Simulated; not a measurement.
# GaMo3: from a guess to a relaxed structure, part 2 of 2

Where does this trial cell of GaMo3 go when cell and atoms are let free?

DFT PBE, scalar-relativistic, plane waves, PAW.

## 4. Spin check on a coarse mesh

Contents of input.yaml:

```yaml
crystal:
  lattice:
    - [0.0, 3.1431055263, 3.1431055263]
    - [3.1431055263, 0.0, 3.1431055263]
    - [3.1431055263, 3.1431055263, 0.0]
  atoms:
    - { symbol: Ga, position: [0.0, 0.0, 0.0] }
    - { symbol: Mo, position: [0.25, 0.25, 0.25], spin: 1.0 }
    - { symbol: Mo, position: [0.75, 0.75, 0.75], spin: 1.0 }
    - { symbol: Mo, position: [0.5, 0.5, 0.5], spin: 1.0 }
basis:
  ecutwfc: 420
kpoints:
  mp_grid: { grid: [6, 6, 6] }
hamiltonian:
  xc: pbe
scf:
  occupations: { method: gaussian, width: 0.1 }
  lower_state_search: "off"
output:
  forces: true
  stress: true
  eigenvalues: true
  populations: true
magnetization:
  spin_polarized: true
```

Command:

```sh
$ dft run input.yaml --threads 1 --pin off --max-ram 2560MiB --backend cpu --events-out ev --progress --plain --runs-dir out
```

Output (excerpt; [...] marks lines left out):

```text
[...]
SCF converged after 16 iterations
Magnetization: -0.0000 μB (27.5000 up, 27.5000 down)
Absolute magnetization: 0.0000 μB (∫|ρ↑−ρ↓|, with the PAW one-centre terms)
Spin contamination: 0.0000 ħ² per cell (⟨S²⟩ above its minimum at these occupations)
Per-site moments (μB) at R_I (Å): [(-1.3063084851309063e-6, 1.1228288084273113), (-1.5485170649110014e-6, 1.1228288084273115), (-1.5485170649088735e-6, 1.1228288084273113), (7.736728715815597e-7, 1.1228288084273115)]
Free energy (F): -18650.668331 eV
[...]
E sigma→0 (E₀):  -18650.655323 eV
Entropy (-TS):   -0.026015 eV (-6.504 meV/atom)
Fermi energy:    18.857978 eV
[...]
--- Forces (eV/Å), atoms counted from 1 ---
  atom   1  Ga    -0.00000000     0.00000000    -0.00000000
  atom   2  Mo    -0.00000000     0.00000000    -0.00000000
  atom   3  Mo    -0.00000000    -0.00000000    -0.00000000
  atom   4  Mo     0.00000000    -0.00000000     0.00000000
[...]
--- Stress (GPa, compression-positive) ---
        0.005999      -0.000000      -0.000000
        0.000000       0.005999       0.000000
        0.000000      -0.000000       0.005999
  P = ⅓ Tr σ = 0.0060 GPa (0.060 kbar)
--- Band table (eV; the first three rows and the last of 32) ---
[...]
--- Löwdin populations: 4 sites ---
  site symbol       q [e]    m [muB]
     0     Ga     13.5415    -0.0000
     1     Mo     13.7880    -0.0000
     2     Mo     13.7880    -0.0000
     3     Mo     13.6835     0.0000
  spilling = 0.003620 (of n_electrons = 55.000000)
```

Run time: 6.8 s. Hardware: 1 thread of Arm Neoverse V2, shared host; peak memory 0.35 GiB.

Site by site:

```csv
atom,Löwdin electrons
Ga1,13.54
Mo2,13.79
Mo3,13.79
Mo4,13.68
```

The Löwdin counts miss 0.20 of the 55 electrons, which the atomic orbitals do not span, so they are no charges.

The same cell is solved with trial moments on Mo. The largest site moment that stays is 0.00 μB and the cell's total 0.00 μB. The workflow keeps spin only above 0.25 μB on a site, so the next run goes without spin.

## 5. Final relaxation

The end of the coarse run is made exact in the group found at a tolerance of 0.06 Å and reduced to its primitive cell.

Contents of input.yaml:

```yaml
crystal:
  lattice:
    - [0.0, 3.1431055263, 3.1431055263]
    - [3.1431055263, 0.0, 3.1431055263]
    - [3.1431055263, 3.1431055263, 0.0]
  atoms:
    - { symbol: Ga, position: [0.0, 0.0, 0.0] }
    - { symbol: Mo, position: [0.25, 0.25, 0.25] }
    - { symbol: Mo, position: [0.75, 0.75, 0.75] }
    - { symbol: Mo, position: [0.5, 0.5, 0.5] }
basis:
  ecutwfc: 420
kpoints:
  mp_grid: { grid: [12, 12, 12] }
hamiltonian:
  xc: pbe
scf:
  occupations: { method: gaussian, width: 0.1 }
output:
  forces: true
  stress: true
  eigenvalues: true
relax:
  adjacent_minimum: "off"
  f_tol: 0.01
  max_steps: 80
  cell: { stress_tol: 0.05 }
```

Command:

```sh
$ dft run input.yaml --threads 1 --pin off --max-ram 2560MiB --backend cpu --events-out ev --progress --plain --runs-dir out
```

Output:

```text
Warning: RAYON_NUM_THREADS=1 ignored (pool sized by the plan → 1); use --threads N
Engine: dft, aarch64-unknown-linux-gnu
Pseudopotentials: kind: paw
Pseudopotential: Ga, paw, valence charge 13, recommended cutoff 420 eV (normal), Ga.paw
Pseudopotential: Mo, paw, valence charge 14, recommended cutoff 420 eV (normal), Mo.paw
Functional definition: PBE
  parameter kappa = 0.804
  parameter beta = 0.06672455060314922
  exchange = pbe_x(kappa = kappa, mu = beta*pi^2/3)
  correlation = pbe_c(beta = beta)
Crystal: 4 atoms, lattice volume = 62.102 Å³
Basis set: ecut = 420 eV, 1243 PW (Γ), exchange–correlation on 60×60×60 points (8 copies of the dense FFT grid, shifted against one another)
Bands: 33, of which v1, the nominal top of the filled ones, is band 28 counted from 1 (27 counted from 0)
Symmetry: 48 space group operations
Space group: Fm-3m (ITA 225), of the structure as read, at distance tolerance 4.0e-5 Å
k-points: 72 of 1728
Non-local potential: Ga, projectors of the file, l = 0: 2, l = 1: 2, l = 2: 3, l = 3: 1
Non-local potential: Mo, projectors of the file, l = 0: 3, l = 1: 2, l = 2: 2, l = 3: 1
PAW form: soft (Blöchl's): semilocal exchange-correlation on the pseudo side does not see the compensation charge
PAW one-centre angular grid: Ga, 590 points (default); XC on 64 Gauss nodes
PAW one-centre angular grid: Mo, 590 points (default); XC on 64 Gauss nodes
Initial density: superposition of atomic densities (neutral atoms: chi_scale 0, normalization atom), corrected by the library's trained network
Initial wavefunctions: pseudopotential atomic-orbital guess
Functional: x = pbe(κ = 0.804, μ = 0.2195149727645171), c = pbe(β = 0.06672455060314922)
SCF iter   1: F=—  HF=-18650.682171 eV  |F-HF|=—  |Δ(HF+E_count)|=         —  Δρ=6.65e-3  dr2=1.86e-2  ethr=1.77e-3  ⟨swp⟩=5.2  Hψ=8362  notcnv=0
preconditioner: auto → Kerker (q_TF=auto, 2.674 Å⁻¹)  [metal: Δε(μ)=0.026 eV  Ē_g=8.207 eV  σ=0.100 eV  W_gap=0.14  n_scr=14 (ndim 8)  ℏωp=26.2 eV  f_vac=0.000  D(μ)=3.34/eV (n_scr^D=26)]
SCF iter   2: F=—  HF=-18650.682016 eV  |F-HF|=—  |Δ(HF+E_count)|=   1.55e-4  Δρ=3.54e-3  dr2=4.50e-3  ethr=3.38e-5  ⟨swp⟩=1.5  Hψ=3189  notcnv=0
SCF iter   3: F=—  HF=-18650.681825 eV  |F-HF|=—  |Δ(HF+E_count)|=   1.91e-4  Δρ=6.60e-4  dr2=1.59e-4  ethr=8.19e-6  ⟨swp⟩=2.0  Hψ=3252  notcnv=0
SCF iter   4: F=—  HF=-18650.681704 eV  |F-HF|=—  |Δ(HF+E_count)|=   1.21e-4  Δρ=2.87e-4  dr2=3.18e-5  ethr=2.89e-7  ⟨swp⟩=2.0  Hψ=3347  notcnv=0
SCF iter   5: F=—  HF=-18650.681707 eV  |F-HF|=—  |Δ(HF+E_count)|=   2.99e-6  Δρ=6.60e-5  dr2=1.49e-6  ethr=5.77e-8  ⟨swp⟩=2.0  Hψ=2688  notcnv=0
SCF iter   6: F=-18650.681708 eV  HF=-18650.681708 eV  |F-HF|=2.79e-9  |Δ(HF+E_count)|=   2.11e-7  Δρ=1.05e-5  dr2=3.95e-8  ethr=1.82e-10  ⟨swp⟩=4.5  Hψ=9608  notcnv=0
SCF 1 converged in 6 iterations: F = -18650.681708 eV  dr2 = 3.95e-8
relax step   1: F+E_penalty+E_count = -18650.68170757 eV  Δ(F+E_penalty+E_count) = +0.000e0 eV  max|allowed force component| = 3.469e-17 eV/Å  Δτ_max = 0.0000 Å  P = -0.085 GPa  Ω = 62.102 Å³  (6 SCF iters, dr2 threshold 1.00e-7 eV, accepted)
Crystal: 4 atoms, lattice volume = 62.040 Å³
Initial density: handed on by an earlier stage of this run
Initial wavefunctions: those handed on with the density
iter 1 solved again at ethr=3.88e-9 eV; its pass at ethr=3.10e-3 eV (dr2=2.13e-6 eV) is discarded
SCF iter   1: F=—  HF=-18650.681718 eV  |F-HF|=—  |Δ(HF+E_count)|=         —  Δρ=5.94e-5  dr2=1.82e-6  ethr=3.88e-9  ⟨swp⟩=3.0  Hψ=12247  notcnv=0
preconditioner: auto → Kerker (q_TF=auto, 2.674 Å⁻¹)  [metal: Δε(μ)=0.019 eV  Ē_g=8.192 eV  σ=0.100 eV  W_gap=0.11  n_scr=14 (ndim 8)  ℏωp=26.2 eV  f_vac=0.000  D(μ)=3.41/eV (n_scr^D=26)]
SCF iter   2: F=—  HF=-18650.681719 eV  |F-HF|=—  |Δ(HF+E_count)|=   8.70e-7  Δρ=3.67e-5  dr2=6.57e-7  ethr=3.30e-9  ⟨swp⟩=1.0  Hψ=2376  notcnv=0
SCF iter   3: F=—  HF=-18650.681719 eV  |F-HF|=—  |Δ(HF+E_count)|=   1.03e-8  Δρ=6.46e-6  dr2=1.82e-8  ethr=1.19e-9  ⟨swp⟩=2.0  Hψ=3347  notcnv=0
iter 4 did not close the SCF: its close was put off for the readings that it lacked (scf_convergence_deferred on its scf_iter line)
SCF iter   4: F=-18650.681719 eV  HF=-18650.681719 eV  |F-HF|=1.51e-9  |Δ(HF+E_count)|=   6.47e-9  Δρ=1.83e-6  dr2=1.45e-9  ethr=3.30e-11  ⟨swp⟩=2.0  Hψ=3443  notcnv=0
iter 5 did not close the SCF: its close was put off for the readings that it lacked (scf_convergence_deferred on its scf_iter line)
SCF iter   5: F=-18650.681719 eV  HF=-18650.681719 eV  |F-HF|=1.02e-10  |Δ(HF+E_count)|=  4.15e-10  Δρ=7.36e-7  dr2=1.88e-10  ethr=2.64e-12  ⟨swp⟩=2.2  Hψ=3615  notcnv=0
SCF iter   6: F=-18650.681719 eV  HF=-18650.681719 eV  |F-HF|=3.64e-12  |Δ(HF+E_count)|=  3.64e-11  Δρ=1.30e-7  dr2=1.05e-11  ethr=1.00e-12  ⟨swp⟩=1.4  Hψ=5076  notcnv=0
SCF 2 converged in 6 iterations: F = -18650.681719 eV  dr2 = 1.05e-11
relax step   2: F+E_penalty+E_count = -18650.68171916 eV  Δ(F+E_penalty+E_count) = -1.159e-5 eV  max|allowed force component| = 1.272e-16 eV/Å  Δτ_max = 0.0000 Å  P = +0.134 GPa  Ω = 62.040 Å³  energy of the carried Pulay correction = +2.110e-5 eV  (6 SCF iters, dr2 threshold 1.81e-8 eV, rejected (line search))
Crystal: 4 atoms, lattice volume = 62.078 Å³
iter 1 solved again at ethr=1.34e-9 eV; its pass at ethr=3.10e-3 eV (dr2=7.36e-7 eV) is discarded
SCF iter   1: F=—  HF=-18650.681721 eV  |F-HF|=—  |Δ(HF+E_count)|=         —  Δρ=3.50e-5  dr2=6.16e-7  ethr=1.34e-9  ⟨swp⟩=3.0  Hψ=12335  notcnv=0
preconditioner: auto → Kerker (q_TF=auto, 2.674 Å⁻¹)  [metal: Δε(μ)=0.019 eV  Ē_g=8.189 eV  σ=0.100 eV  W_gap=0.11  n_scr=14 (ndim 8)  ℏωp=26.2 eV  f_vac=0.000  D(μ)=3.41/eV (n_scr^D=26)]
SCF iter   2: F=—  HF=-18650.681722 eV  |F-HF|=—  |Δ(HF+E_count)|=   9.18e-7  Δρ=2.16e-5  dr2=2.26e-7  ethr=1.12e-9  ⟨swp⟩=1.0  Hψ=2376  notcnv=0
SCF iter   3: F=—  HF=-18650.681722 eV  |F-HF|=—  |Δ(HF+E_count)|=   6.18e-9  Δρ=3.73e-6  dr2=6.53e-9  ethr=4.11e-10  ⟨swp⟩=2.0  Hψ=3320  notcnv=0
SCF iter   4: F=—  HF=-18650.681722 eV  |F-HF|=—  |Δ(HF+E_count)|=   2.82e-9  Δρ=1.16e-6  dr2=6.13e-10  ethr=1.19e-11  ⟨swp⟩=2.0  Hψ=3437  notcnv=0
SCF iter   5: F=—  HF=-18650.681722 eV  |F-HF|=—  |Δ(HF+E_count)|=  3.27e-11  Δρ=4.16e-7  dr2=6.89e-11  ethr=1.11e-12  ⟨swp⟩=2.0  Hψ=3404  notcnv=0
SCF iter   6: F=-18650.681722 eV  HF=-18650.681722 eV  |F-HF|=0.00e0  |Δ(HF+E_count)|=  1.46e-11  Δρ=8.09e-8  dr2=4.33e-12  ethr=1.00e-12  ⟨swp⟩=4.0  Hψ=7111  notcnv=0
SCF 3 converged in 6 iterations: F = -18650.681722 eV  dr2 = 4.33e-12
relax step   3: F+E_penalty+E_count = -18650.68172223 eV  Δ(F+E_penalty+E_count) = -1.466e-5 eV  max|allowed force component| = 1.365e-16 eV/Å  Δτ_max = 0.0000 Å  P = -0.000 GPa  Ω = 62.078 Å³  energy of the carried Pulay correction = +8.187e-6 eV  (6 SCF iters, accepted)
Initial wavefunctions: pseudopotential atomic-orbital guess (no wavefunctions were taken with the density)
iter 1 solved again at ethr=2.54e-8 eV; its pass at ethr=3.10e-3 eV (dr2=1.39e-5 eV) is discarded
SCF iter   1: F=—  HF=-18650.681718 eV  |F-HF|=—  |Δ(HF+E_count)|=         —  Δρ=5.17e-7  dr2=2.24e-10  ethr=2.54e-8  ⟨swp⟩=3.3  Hψ=15144  notcnv=0
eigensolver tolerance schedule: the retry pair's looser diagonalisation over-reported the residual by 62122.17 of it (diagonalisation noise at 1.03 of the residual, at the tolerance the schedule requests for it); recorded, not acted on — ethr = c·dr2/N_el stays at c = 1.0e-1
SCF iter   2: F=—  HF=-18650.681721 eV  |F-HF|=—  |Δ(HF+E_count)|=   3.10e-6  Δρ=3.05e-7  dr2=6.38e-11  ethr=1.00e-12  ⟨swp⟩=2.9  Hψ=5584  notcnv=0
iter 3 did not close the SCF: its close was put off for the readings that it lacked (scf_convergence_deferred on its scf_iter line)
SCF iter   3: F=-18650.681721 eV  HF=-18650.681721 eV  |F-HF|=2.55e-11  |Δ(HF+E_count)|=  3.64e-12  Δρ=2.01e-7  dr2=2.67e-11  ethr=1.00e-12  ⟨swp⟩=1.0  Hψ=2376  notcnv=0
iter 4 did not close the SCF: its close was put off for the readings that it lacked (scf_convergence_deferred on its scf_iter line)
SCF iter   4: F=-18650.681721 eV  HF=-18650.681721 eV  |F-HF|=3.64e-12  |Δ(HF+E_count)|=  7.28e-12  Δρ=2.83e-8  dr2=5.10e-13  ethr=1.00e-12  ⟨swp⟩=1.0  Hψ=2376  notcnv=0
iter 5 did not close the SCF: its close was put off for the readings that it lacked (scf_convergence_deferred on its scf_iter line)
SCF iter   5: F=-18650.681721 eV  HF=-18650.681721 eV  |F-HF|=0.00e0  |Δ(HF+E_count)|=  3.64e-12  Δρ=1.84e-8  dr2=1.30e-13  ethr=1.00e-12  ⟨swp⟩=1.0  Hψ=2376  notcnv=0
iter 6 did not close the SCF: its close was put off for the readings that it lacked (scf_convergence_deferred on its scf_iter line)
SCF iter   6: F=-18650.681721 eV  HF=-18650.681721 eV  |F-HF|=3.64e-12  |Δ(HF+E_count)|=  3.64e-12  Δρ=7.48e-9  dr2=3.48e-14  ethr=1.00e-12  ⟨swp⟩=1.0  Hψ=2376  notcnv=0
SCF iter   7: F=-18650.681721 eV  HF=-18650.681721 eV  |F-HF|=0.00e0  |Δ(HF+E_count)|=  3.64e-12  Δρ=2.87e-9  dr2=4.33e-15  ethr=1.00e-12  ⟨swp⟩=1.6  Hψ=5204  notcnv=0
SCF 4 converged in 7 iterations: F = -18650.681721 eV  dr2 = 4.33e-15
relax step   4: F+E_penalty+E_count = -18650.68172080 eV  Δ(F+E_penalty+E_count) = +1.423e-6 eV  max|allowed force component| = 1.133e-16 eV/Å  Δτ_max = 0.0000 Å  P = -0.000 GPa  Ω = 62.078 Å³  stress off target by 2.60e-4 GPa  SCF on the basis re-selected at this cell (its energy is not comparable with the rows above)  (7 SCF iters)
basis re-selected at this cell: Δ(F+E_penalty+E_count) = +1.423e-6 eV, ΔP = -0.000 GPa vs the last step (what re-selecting the basis moved, of the pressure what is left beyond the Pulay correction that the steps carried, after the strain that the cell walked since its last selection, with what the two solves' SCF thresholds leave and, on support functions, any second-order correction that the steps lacked; it is no measure of the basis error at this ecutwfc). This SCF's stress stands 2.60e-4 GPa from its target on what of the cell is left free (relax.cell.stress_tol is 5.00e-2 GPa) and its largest allowed force component is 1.13e-16 eV/Å (relax.f_tol is 1.00e-2 eV/Å): within both
SCF converged after 7 iterations
Free energy (F): -18650.681721 eV
Harris-Foulkes:  -18650.681721 eV  (|F-HF|=0.00e0)
Internal energy: -18650.664654 eV  (E = F + TS)
E sigma→0 (E₀):  -18650.673187 eV
Entropy (-TS):   -0.017067 eV (-4.267 meV/atom)
Fermi energy:    18.839001 eV
--- Per-component energies (eV) ---
  E_band       = -162.524438
  E_kinetic    = 1440.728878
  E_local      = -3979.767463  (includes V_loc(G=0)·N_el)
  E_nonlocal   = 853.821563
  E_hartree    = 1555.597593
  E_xc         = -620.127220
  E_vxc        = -745.867031  (∫ρ·V_xc dr)
  E_paw        = -11592.611213  (= ΣΔE_a)
  E_vpaw       = -842.635585  (= ΣTr[D̂ρ^β])
  E_aug_tail   = 0.000014  (compensation charges beyond the density's cutoff)
  E_ewald      = -6308.306806
  E_smearing   = -0.017067  (= −TS)
  E_closure    = 0.000000  (closes the sum)
  Σ components = -18650.681721   (vs F -18650.681721, Δ=0.00e0)
--- Forces (eV/Å), atoms counted from 1 ---
  atom   1  Ga    -0.00000000     0.00000000    -0.00000000
  atom   2  Mo    -0.00000000    -0.00000000    -0.00000000
  atom   3  Mo     0.00000000     0.00000000     0.00000000
  atom   4  Mo     0.00000000    -0.00000000     0.00000000
  max |Σ_I F_I| component: 4.63e-17 eV/Å
--- Stress (GPa, compression-positive) ---
       -0.000260       0.000000       0.000000
        0.000000      -0.000260       0.000000
        0.000000       0.000000      -0.000260
  P = ⅓ Tr σ = -0.0003 GPa (-0.003 kbar)
--- Band table (eV; the first three rows and the last of 72) ---
  k-point 0: bands = ["-42.2117", "-41.7996", "-41.7857", "-16.4428", "-16.4428", "-16.4428", "-16.0646", "-16.0646", "-16.0646", "-15.6420", "-15.6420", "-15.6420", "4.3898", "4.3898", "4.3898", "4.4021", "4.4021", "9.7093", "14.8294", "14.8294", "15.2576", "15.2576", "15.2576", "17.0454", "17.0454", "17.0454", "20.7207", "20.7207", "20.7207", "20.9548", "20.9548", "21.6352", "21.6352"]
  k-point 1: bands = ["-42.2084", "-41.8007", "-41.7881", "-16.4535", "-16.4515", "-16.4515", "-16.0556", "-16.0556", "-16.0393", "-15.6574", "-15.6422", "-15.6422", "4.3885", "4.3895", "4.3895", "4.4034", "4.4034", "9.8022", "14.7537", "14.7537", "15.1442", "15.4298", "15.4298", "17.0271", "17.0271", "17.0682", "20.3725", "20.5283", "20.5283", "20.9234", "20.9234", "21.6689", "21.6689"]
  k-point 2: bands = ["-42.1991", "-41.8040", "-41.7944", "-16.4734", "-16.4734", "-16.4733", "-16.0329", "-16.0329", "-15.9802", "-15.6989", "-15.6427", "-15.6427", "4.3847", "4.3886", "4.3886", "4.4071", "4.4071", "10.0686", "14.6837", "14.6837", "14.9086", "15.7621", "15.7621", "16.9944", "16.9944", "16.9998", "19.7028", "20.0784", "20.0784", "20.8641", "20.8641", "21.6472", "21.6472"]
  k-point 71: bands = ["-42.1363", "-41.8318", "-41.8318", "-16.6773", "-16.4843", "-16.4843", "-16.1014", "-15.8125", "-15.8107", "-15.7101", "-15.7101", "-15.6586", "4.3727", "4.3727", "4.3839", "4.4126", "4.4245", "11.5727", "14.4580", "14.4580", "15.6737", "16.2803", "16.5592", "16.9687", "16.9687", "17.8070", "17.8070", "18.9354", "19.3909", "19.8407", "20.3046", "20.5911", "20.5911"]
--- Relaxed structure (3 steps of the walk, 2 accepted, 1 SCFs on fresh bases) ---
  F+E_penalty+E_count = -18650.68172080 eV   max|allowed force component| = 1.133e-16 eV/Å   (the final SCF, on the basis selected at the relaxed cell)
  cell:  # Å, volume = 62.0779 Å³
    - [-9.777740277968589e-36, 3.1426963728673893, 3.1426963728673893]
    - [3.1426963728673893, -1.301210729103708e-35, 3.1426963728673893]
    - [3.1426963728673893, 3.1426963728673893, -9.553822561679231e-36]
  atoms:
    - { symbol: Ga, position: [1.140923014802478e-35, -1.0292242581085292e-35, -7.898697794786387e-36] }
    - { symbol: Mo, position: [0.25, 0.25, 0.25] }
    - { symbol: Mo, position: [0.75, 0.75, 0.75] }
    - { symbol: Mo, position: [0.5, 0.5, 0.5] }
```

Run time: 26 s. Hardware: 1 thread of Arm Neoverse V2, shared host; peak memory 0.41 GiB.

Relaxation path:

| step | energy from step 1 (eV/cell) | largest force component (eV/Å) | pressure (GPa) | volume (Å³) |
| --- | --- | --- | --- | --- |
| 1 | 0.0000 | 0.0000 | -0.09 | 62.10 |
| 2 | 0.0000 | 0.0000 | 0.13 | 62.04 |
| 3 | 0.0000 | 0.0000 | 0.00 | 62.08 |
| 4 | 0.0000 | 0.0000 | 0.00 | 62.08 |

Step 1 is the start. Step 4 repeats the geometry before it on a plane-wave basis chosen anew for that cell, so its energy need not be comparable with the rows above. Step 2 was tried and not accepted.

Lengths and angles in the start's conventional setting:

|  | before | after | change |
| --- | --- | --- | --- |
| a (Å) | 6.286 | 6.285 | 0.0 % |
| b (Å) | 6.286 | 6.285 | 0.0 % |
| c (Å) | 6.286 | 6.285 | 0.0 % |
| volume (Å³/atom) | 15.53 | 15.52 | 0.0 % |
| shortest distance (Å) | 2.722 | 2.722 | 0.0 % |
| space group (0.01 Å) | Fm-3m | Fm-3m | same |

Forces and stress were held to the start's 48 operations: a distortion of lower symmetry was not tested.

## 6. Variant: dr2_threshold 1.0e-11, accuracy medium

Contents of input.yaml:

```yaml
crystal:
  lattice:
    - [0.0, 3.1426963729, 3.1426963729]
    - [3.1426963729, 0.0, 3.1426963729]
    - [3.1426963729, 3.1426963729, 0.0]
  atoms:
    - { symbol: Ga, position: [0.0, 0.0, 0.0] }
    - { symbol: Mo, position: [0.25, 0.25, 0.25] }
    - { symbol: Mo, position: [0.75, 0.75, 0.75] }
    - { symbol: Mo, position: [0.5, 0.5, 0.5] }
basis:
  ecutwfc: 420
kpoints:
  mp_grid: { grid: [12, 12, 12] }
hamiltonian:
  xc: pbe
scf:
  occupations: { method: gaussian, width: 0.1 }
  convergence: { dr2_threshold: 1.0e-11 }
output:
  forces: true
  eigenvalues: true
  stress: true
accuracy: medium
```

Command:

```sh
$ dft run input.yaml --threads 1 --pin off --max-ram 2560MiB --backend cpu --events-out ev --progress --plain --runs-dir out
```

Output (excerpt; [...] marks lines left out):

```text
Warning: RAYON_NUM_THREADS=1 ignored (pool sized by the plan → 1); use --threads N
[...]
Pseudopotentials: kind: paw
Pseudopotential: Ga, paw, valence charge 13, recommended cutoff 420 eV (normal), Ga.paw
Pseudopotential: Mo, paw, valence charge 14, recommended cutoff 420 eV (normal), Mo.paw
Functional definition: PBE
[...]
Crystal: 4 atoms, lattice volume = 62.078 Å³
Basis set: ecut = 420 eV, 1243 PW (Γ), exchange–correlation on 60×60×60 points (8 copies of the dense FFT grid, shifted against one another)
Bands: 33, of which v1, the nominal top of the filled ones, is band 28 counted from 1 (27 counted from 0)
Symmetry: 48 space group operations
Space group: Fm-3m (ITA 225), of the structure as read, at distance tolerance 4.0e-5 Å
k-points: 72 of 1728
[...]
SCF iter   1: F=—  HF=-18650.682182 eV  |F-HF|=—  |Δ(HF+E_count)|=         —  Δρ=6.65e-3  dr2=1.86e-2  ethr=1.77e-3  ⟨swp⟩=5.2  Hψ=8355  notcnv=0
[...]
SCF iter   9: F=-18650.681721 eV  HF=-18650.681721 eV  |F-HF|=3.64e-12  |Δ(HF+E_count)|=  5.09e-11  Δρ=8.50e-8  dr2=2.61e-12  ethr=1.00e-12  ⟨swp⟩=7.1  Hψ=10290  notcnv=0
[...]
SCF converged after 9 iterations
Free energy (F): -18650.681721 eV
[...]
E sigma→0 (E₀):  -18650.673187 eV
Entropy (-TS):   -0.017067 eV (-4.267 meV/atom)
Fermi energy:    18.839001 eV
[...]
--- Forces (eV/Å), atoms counted from 1 ---
  atom   1  Ga    -0.00000000     0.00000000    -0.00000000
  atom   2  Mo     0.00000000     0.00000000     0.00000000
  atom   3  Mo     0.00000000     0.00000000     0.00000000
  atom   4  Mo     0.00000000    -0.00000000    -0.00000000
[...]
--- Stress (GPa, compression-positive) ---
       -0.000261      -0.000000       0.000000
       -0.000000      -0.000261       0.000000
       -0.000000      -0.000000      -0.000261
  P = ⅓ Tr σ = -0.0003 GPa (-0.003 kbar)
--- Band table (eV; the first three rows and the last of 72) ---
[...]
```

Wall time 7.1 s (1 thread of Arm Neoverse V2, shared host); peak memory 0.39 GiB.

| run | ending | energy change | pressure (GPa) | gap (eV) | force (eV/Å) | cycles | time |
| --- | --- | --- | --- | --- | --- | --- | --- |
| step 5 | converged | 0 | 0.0 | 0.00 | 0.00 | - | 26 s |
| variant | converged | 0.0 meV/atom | 0.0 | 0.00 | 0.00 | 9 | 7.1 s |

With the changed convergence setting the energy agrees within 0.5 meV/atom.

## 7. Summary of results

What follows sums up all 2 parts. Changes of volume or cell count from the first structure of part 1.

```
                              quantity                                                                      value
symmetry at the end (tolerance 0.05 Å)                                                space group Fm-3m (No. 225)
                     conventional cell  a = 6.285 Å, b = 6.285 Å, c = 6.285 Å, α = 90.00°, β = 90.00°, γ = 90.00°
                                volume                                                              15.52 Å³/atom
              energy over the elements                                                              +0.10 eV/atom
                       gap on the mesh                                                               none (metal)
```

The symmetry goes from space group R-3m (No. 166) to space group Fm-3m (No. 225), and the volume per atom shrinks by 11.5 % from the first guess. The formation energy is positive, so the separate elements lie lower. No finished test with a distortion of lower symmetry is shown, so the end may be a saddle point. Other magnetic orders were not searched.
